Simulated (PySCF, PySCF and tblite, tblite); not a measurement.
# C5H7OS+: a path driven as pyramidal inversion, and NMR exchange, part 2 of 2

PySCF and tblite. Atoms count from 0. Earlier steps stand in the parts before.

### 10 Shieldings, start: PBE0/pcSseg-1 in tetrahydrofuran

What the job is given:

```
{"job": {"kind": "nmr", "xc": "PBE0", "basis": "pcSseg-1", "solvent": "tetrahydrofuran", "pop": false}, "charge": 1, "multiplicity": 1}
O      0.624247     0.348529    -1.505449
S      1.747743     0.540644    -0.412608
C      0.591153    -0.062334     0.956592
C     -0.412864     1.043109     1.019956
C     -1.167756     0.979379    -0.079310
C     -0.633966    -0.150053    -0.914404
C     -0.151338    -1.125670     0.151638
H      2.426705    -0.660055    -0.547773
H      1.138990    -0.329790     1.851795
H     -0.454290     1.769394     1.809353
H     -1.957432     1.638177    -0.384071
H     -1.235435    -0.511723    -1.742920
H     -0.979984    -1.542765     0.722086
H      0.463550    -1.937314    -0.235110
```

Standard output:

```text
coarse grid: 12480 points
cycle   1  E = -667.2578742195  dE =  1.641e+00  |g| = 5.946e-01  |ddm| = 3.531e+00
cycle   2  E = -667.1901664347  dE =  6.771e-02  |g| = 8.526e-01  |ddm| = 1.171e+00
cycle   3  E = -667.3292025684  dE = -1.390e-01  |g| = 1.202e-01  |ddm| = 6.746e-01
cycle   4  E = -667.3318172564  dE = -2.615e-03  |g| = 3.815e-02  |ddm| = 1.263e-01
cycle   5  E = -667.3321436476  dE = -3.264e-04  |g| = 8.930e-03  |ddm| = 3.945e-02
cycle   6  E = -667.3321592091  dE = -1.556e-05  |g| = 3.961e-03  |ddm| = 1.081e-02
cycle   7  E = -667.3321629840  dE = -3.775e-06  |g| = 5.998e-04  |ddm| = 3.499e-03
final grid: 116600 points
cycle   8  E = -667.3877329085  dE = -2.858e-05  |g| = 1.170e-02  |ddm| = 4.577e-02
cycle   9  E = -667.3876978634  dE =  3.505e-05  |g| = 1.774e-02  |ddm| = 2.192e-02
cycle  10  E = -667.3877616642  dE = -6.380e-05  |g| = 1.508e-03  |ddm| = 1.309e-02
cycle  11  E = -667.3877621303  dE = -4.662e-07  |g| = 2.564e-04  |ddm| = 1.360e-03
cycle  12  E = -667.3877621426  dE = -1.231e-08  |g| = 1.020e-04  |ddm| = 3.048e-04
cycle  13  E = -667.3877621449  dE = -2.241e-09  |g| = 3.231e-05  |ddm| = 9.929e-05
cycle  14  E = -667.3877621451  dE = -2.403e-10  |g| = 8.859e-06  |ddm| = 3.299e-05
converged SCF energy = -667.3877621451

GIAO shielding tensors (ppm)
atom      isotropic    diamagn.    paramagn.     s11        s22        s33       span
  0 O      306.670     396.208     -89.538    200.468    293.470    426.073    225.605
  1 S      267.420    1051.558    -784.138    115.774    276.253    410.233    294.459
  2 C      101.654     253.057    -151.403     67.081     98.172    139.709     72.628
  3 C       41.967     252.742    -210.774    -66.219     29.510    162.610    228.829
  4 C       25.593     251.895    -226.301    -87.219      5.779    158.220    245.439
  5 C       88.966     249.783    -160.817     44.268     84.570    138.060     93.792
  6 C      129.991     246.372    -116.381    108.982    128.455    152.536     43.554
  7 H       23.117      25.343      -2.225     17.643     18.987     32.722     15.079
  8 H       25.344      29.946      -4.602     22.375     22.691     30.965      8.590
  9 H       24.488      29.945      -5.457     22.259     25.337     25.869      3.610
 10 H       23.996      29.910      -5.914     22.369     24.273     25.346      2.977
 11 H       25.170      29.450      -4.280     21.174     23.486     30.850      9.676
 12 H       29.074      28.567       0.507     24.938     25.453     36.832     11.894
 13 H       29.369      30.102      -0.733     24.772     25.550     37.784     13.011
```

Run time: 21 s. Hardware: 1 thread of AMD EPYC 7R13, shared host; peak memory 0.87 GiB.

This run: HOMO -9.07 eV, LUMO -2.28 eV.

### 11 Single-point energy, saddle of leg 1: PBE0/pcSseg-1 in tetrahydrofuran

What the job is given:

```
{"job": {"kind": "sp", "xc": "PBE0", "basis": "pcSseg-1", "solvent": "tetrahydrofuran", "pop": false}, "charge": 1, "multiplicity": 1}
O      0.689255    -0.210299    -1.621837
S      1.811194     0.757906    -0.875629
C     -0.033364    -0.357255     1.439860
C     -0.410244     0.949942     1.146976
C     -0.727903     1.055157    -0.184859
C     -0.504813    -0.271945    -0.875071
C     -0.309289    -1.248935     0.315221
H      2.661579     0.681876    -1.917918
H      0.398455    -0.683976     2.371754
H     -0.401983     1.766597     1.847559
H     -1.110587     1.922383    -0.694550
H     -1.290490    -0.560180    -1.578441
H     -1.238495    -1.802846     0.486856
H      0.466685    -1.998424     0.140080
```

Standard output:

```text
coarse grid: 12480 points
cycle   1  E = -667.2519186936  dE =  1.375e+00  |g| = 5.125e-01  |ddm| = 3.467e+00
cycle   2  E = -667.1281886661  dE =  1.237e-01  |g| = 9.283e-01  |ddm| = 1.096e+00
cycle   3  E = -667.2976781487  dE = -1.695e-01  |g| = 1.509e-01  |ddm| = 8.061e-01
cycle   4  E = -667.3025968739  dE = -4.919e-03  |g| = 4.545e-02  |ddm| = 1.803e-01
cycle   5  E = -667.3030659764  dE = -4.691e-04  |g| = 1.806e-02  |ddm| = 5.925e-02
cycle   6  E = -667.3031479452  dE = -8.197e-05  |g| = 6.571e-03  |ddm| = 1.918e-02
cycle   7  E = -667.3031589564  dE = -1.101e-05  |g| = 1.147e-03  |ddm| = 5.942e-03
cycle   8  E = -667.3031593665  dE = -4.101e-07  |g| = 6.859e-04  |ddm| = 2.165e-03
final grid: 116600 points
cycle   9  E = -667.3577277398  dE = -2.169e-05  |g| = 1.051e-02  |ddm| = 3.351e-02
cycle  10  E = -667.3576805740  dE =  4.717e-05  |g| = 1.795e-02  |ddm| = 2.536e-02
cycle  11  E = -667.3577526279  dE = -7.205e-05  |g| = 1.444e-03  |ddm| = 1.626e-02
cycle  12  E = -667.3577530724  dE = -4.444e-07  |g| = 2.725e-04  |ddm| = 1.246e-03
cycle  13  E = -667.3577530891  dE = -1.669e-08  |g| = 1.120e-04  |ddm| = 4.067e-04
cycle  14  E = -667.3577530921  dE = -3.071e-09  |g| = 2.721e-05  |ddm| = 1.210e-04
cycle  15  E = -667.3577530923  dE = -1.780e-10  |g| = 8.486e-06  |ddm| = 3.100e-05
converged SCF energy = -667.3577530923
```

It took 11 s on 1 thread of AMD EPYC 7R13, shared host; peak memory 0.65 GiB.

Key values: HOMO -7.87 eV, LUMO -5.04 eV.

### 12 Shieldings, end: PBE0/pcSseg-1 in tetrahydrofuran

What the job is given:

```
{"job": {"kind": "nmr", "xc": "PBE0", "basis": "pcSseg-1", "solvent": "tetrahydrofuran", "pop": false}, "charge": 1, "multiplicity": 1}
O      1.090946    -0.558369    -1.354962
S      1.694318     0.896317    -1.007961
C     -0.288272    -0.421508     1.570840
C     -0.027504     0.840199     1.240579
C     -0.019786     1.018541    -0.228158
C     -0.242425    -0.395092    -0.809052
C     -0.488045    -1.316160     0.387177
H      1.388168     1.561212    -2.185858
H     -0.390541    -0.796077     2.573191
H      0.137884     1.660398     1.913871
H     -0.580883     1.866412    -0.610114
H     -0.976959    -0.495087    -1.609735
H     -1.493898    -1.737586     0.380487
H      0.218119    -2.148564     0.384419
```

Standard output:

```text
coarse grid: 12480 points
cycle   1  E = -667.2346658067  dE =  1.570e+00  |g| = 6.316e-01  |ddm| = 3.541e+00
cycle   2  E = -667.1358829717  dE =  9.878e-02  |g| = 9.573e-01  |ddm| = 1.286e+00
cycle   3  E = -667.3186803428  dE = -1.828e-01  |g| = 1.130e-01  |ddm| = 7.768e-01
cycle   4  E = -667.3208439175  dE = -2.164e-03  |g| = 3.981e-02  |ddm| = 1.116e-01
cycle   5  E = -667.3211904113  dE = -3.465e-04  |g| = 6.900e-03  |ddm| = 3.866e-02
cycle   6  E = -667.3212003666  dE = -9.955e-06  |g| = 2.419e-03  |ddm| = 8.039e-03
final grid: 116600 points
cycle   7  E = -667.3768992815  dE = -2.312e-05  |g| = 1.222e-02  |ddm| = 3.608e-02
cycle   8  E = -667.3768660699  dE =  3.321e-05  |g| = 1.760e-02  |ddm| = 2.343e-02
cycle   9  E = -667.3769329499  dE = -6.688e-05  |g| = 1.568e-03  |ddm| = 1.325e-02
cycle  10  E = -667.3769334712  dE = -5.213e-07  |g| = 2.383e-04  |ddm| = 1.361e-03
cycle  11  E = -667.3769334821  dE = -1.083e-08  |g| = 8.536e-05  |ddm| = 2.658e-04
cycle  12  E = -667.3769334837  dE = -1.608e-09  |g| = 2.480e-05  |ddm| = 8.748e-05
cycle  13  E = -667.3769334838  dE = -1.555e-10  |g| = 3.518e-06  |ddm| = 2.699e-05
converged SCF energy = -667.3769334838

GIAO shielding tensors (ppm)
atom      isotropic    diamagn.    paramagn.     s11        s22        s33       span
  0 O      335.838     396.981     -61.144    258.399    292.109    457.004    198.605
  1 S       82.163    1052.087    -969.924   -265.424     49.827    462.086    727.510
  2 C       26.879     253.294    -226.415    -88.120     26.308    142.448    230.568
  3 C       57.516     251.536    -194.020    -49.227     79.514    142.260    191.487
  4 C       99.063     253.099    -154.036     72.895     84.816    139.479     66.584
  5 C       81.564     249.895    -168.330     33.211     73.662    137.820    104.609
  6 C      137.844     246.610    -108.765    119.566    135.847    158.120     38.554
  7 H       19.970      25.237      -5.267     17.206     18.639     24.066      6.860
  8 H       24.197      29.130      -4.934     22.823     23.891     25.876      3.053
  9 H       25.180      29.774      -4.594     23.512     24.328     27.700      4.188
 10 H       24.994      29.886      -4.891     21.403     25.666     27.913      6.510
 11 H       24.681      30.041      -5.360     22.006     24.541     27.495      5.489
 12 H       28.280      28.304      -0.024     23.865     26.360     34.614     10.749
 13 H       28.115      28.013       0.102     25.047     26.562     32.735      7.688
```

Run time: 21 s. Hardware: 1 thread of AMD EPYC 7R13, shared host; peak memory 0.87 GiB.

In short: HOMO -8.61 eV, LUMO -3.40 eV.

### 13 Second level: PBE0/pcSseg-1 + D3(BJ), IEF-PCM tetrahydrofuran

What the job is given:

```
{"job": {"smiles": "O=[SH]C1[CH+]C=CC1", "charge": 1, "mult": 1, "motion": "inversion", "what": "sulfoxide", "atoms": [1], "drives": [{"terms": [["t", [7, 0, 2, 1], 0.3333333333333333], ["t", [0, 2, 7, 1], 0.3333333333333333], ["t", [2, 7, 0, 1], 0.3333333333333333]], "neg": true, "n": 8}], "study": "path", "level": {"kind": "nmr", "xc": "PBE0", "basis": "pcSseg-1", "wide": true, "solvent": "tetrahydrofuran"}, "fields": [90, 270, 360], "first": 5, "seed": 382, "kind": "pathvar"}, "charge": 1, "multiplicity": 1}
O      0.624247     0.348529    -1.505449
S      1.747743     0.540644    -0.412608
C      0.591153    -0.062334     0.956592
C     -0.412864     1.043109     1.019956
C     -1.167756     0.979379    -0.079310
C     -0.633966    -0.150053    -0.914404
C     -0.151338    -1.125670     0.151638
H      2.426705    -0.660055    -0.547773
H      1.138990    -0.329790     1.851795
H     -0.454290     1.769394     1.809353
H     -1.957432     1.638177    -0.384071
H     -1.235435    -0.511723    -1.742920
H     -0.979984    -1.542765     0.722086
H      0.463550    -1.937314    -0.235110
```

Standard output:

```text
stationary points (kcal/mol above the start)
  n  kind          group   xTB      DFT    lowest mode
  0  minimum      C1       0.00     0.00     230.3
  1  saddle       C1      24.89    19.12    -157.2
  2  minimum      C1      10.62     7.21     105.4

GFN2-xTB energies: T/K, barrier G, reaction G (kcal/mol), k forward, k back (1/s)
 150.00    22.28     9.91   1.09e-20   3.04e-06
 200.00    22.14     9.80   2.69e-12      0.136
 250.00    21.98     9.67   3.16e-07       90.1
 298.15    21.82     9.55   0.000625   6.22e+03
 350.00    21.65     9.41      0.221   1.67e+05
 400.00    21.48     9.29       15.2    1.8e+06
 500.00    21.16     9.04   5.88e+03   5.24e+07

PBE0/pcSseg-1 + D3(BJ) energies: T/K, barrier G, reaction G (kcal/mol), k forward, k back (1/s)
 150.00    14.20     6.92   6.44e-09       78.7
 200.00    14.06     6.81    0.00181   4.95e+04
 250.00    13.90     6.68       3.65   2.53e+06
 298.15    13.75     6.56        521   3.34e+07
 350.00    13.57     6.42   2.44e+04    2.5e+08
 400.00    13.41     6.30   3.95e+05   1.09e+09
 500.00    13.08     6.05      2e+07   8.78e+09

PBE0/pcSseg-1 + D3(BJ), IEF-PCM tetrahydrofuran energies: T/K, barrier G, reaction G (kcal/mol), k forward, k back (1/s)
 150.00    16.50     6.51   2.87e-12    0.00863
 200.00    16.36     6.39   5.54e-06         53
 250.00    16.20     6.26     0.0356   1.06e+04
 298.15    16.05     6.14       10.7    3.4e+05
 350.00    15.87     6.01        895   5.03e+06
 400.00    15.71     5.88   2.19e+04   3.56e+07
 500.00    15.38     5.63   1.97e+06   5.69e+08
```

Hardware: 1 thread of AMD EPYC 7R13, shared host; peak memory 0.87 GiB.

Barriers by level (kcal/mol; entropies in cal/(mol K)). Zero-point and thermal terms come from xTB in every row. ΔG‡ leaves symmetry out; the rate counts one path; effective ΔG‡, where given, is the barrier that would give that rate by Eyring's equation alone:

```tsv
level	ΔE‡	with zero-point	ΔH‡	ΔS‡	ΔG‡ (298 K)	ΔE of reaction	k at 298 K (1/s)	effective ΔG‡
GFN2-xTB	24.89	22.51	22.95	3.8	21.82	10.62	0.00063	21.82
PBE0/pcSseg-1 + D3(BJ)	16.82	14.43	14.87	3.8	13.75	7.63	5.2e+02	13.75
PBE0/pcSseg-1 + D3(BJ), IEF-PCM tetrahydrofuran	19.12	16.73	17.17	3.8	16.05	7.21	11	16.05
```

### 14 Summary of results

The summary covers parts 1 to 2.

| quantity | value |
| --- | --- |
| barrier (PBE0/pcSseg-1 + D3(BJ)) | ΔE‡ 16.8, ΔG‡(298 K) 13.8 kcal/mol |
| barrier (GFN2-xTB) | ΔE‡ 24.9 kcal/mol |
| rate at 298 K | 5.2e+02 s⁻¹ |
| end of the path | 7.6 kcal/mol from the start |

What this shows: The barrier is 16.8 kcal/mol at the DFT level (xTB: 24.9); with thermal terms and the count of paths the DFT value gives a rate of 5.2e+02 s⁻¹ at 298 K. An error of 1.4 kcal/mol changes that rate tenfold. Bonds changed along the way. PBE0/pcSseg-1 + D3(BJ), IEF-PCM tetrahydrofuran moves the barrier from 16.8 to 19.1 kcal/mol.
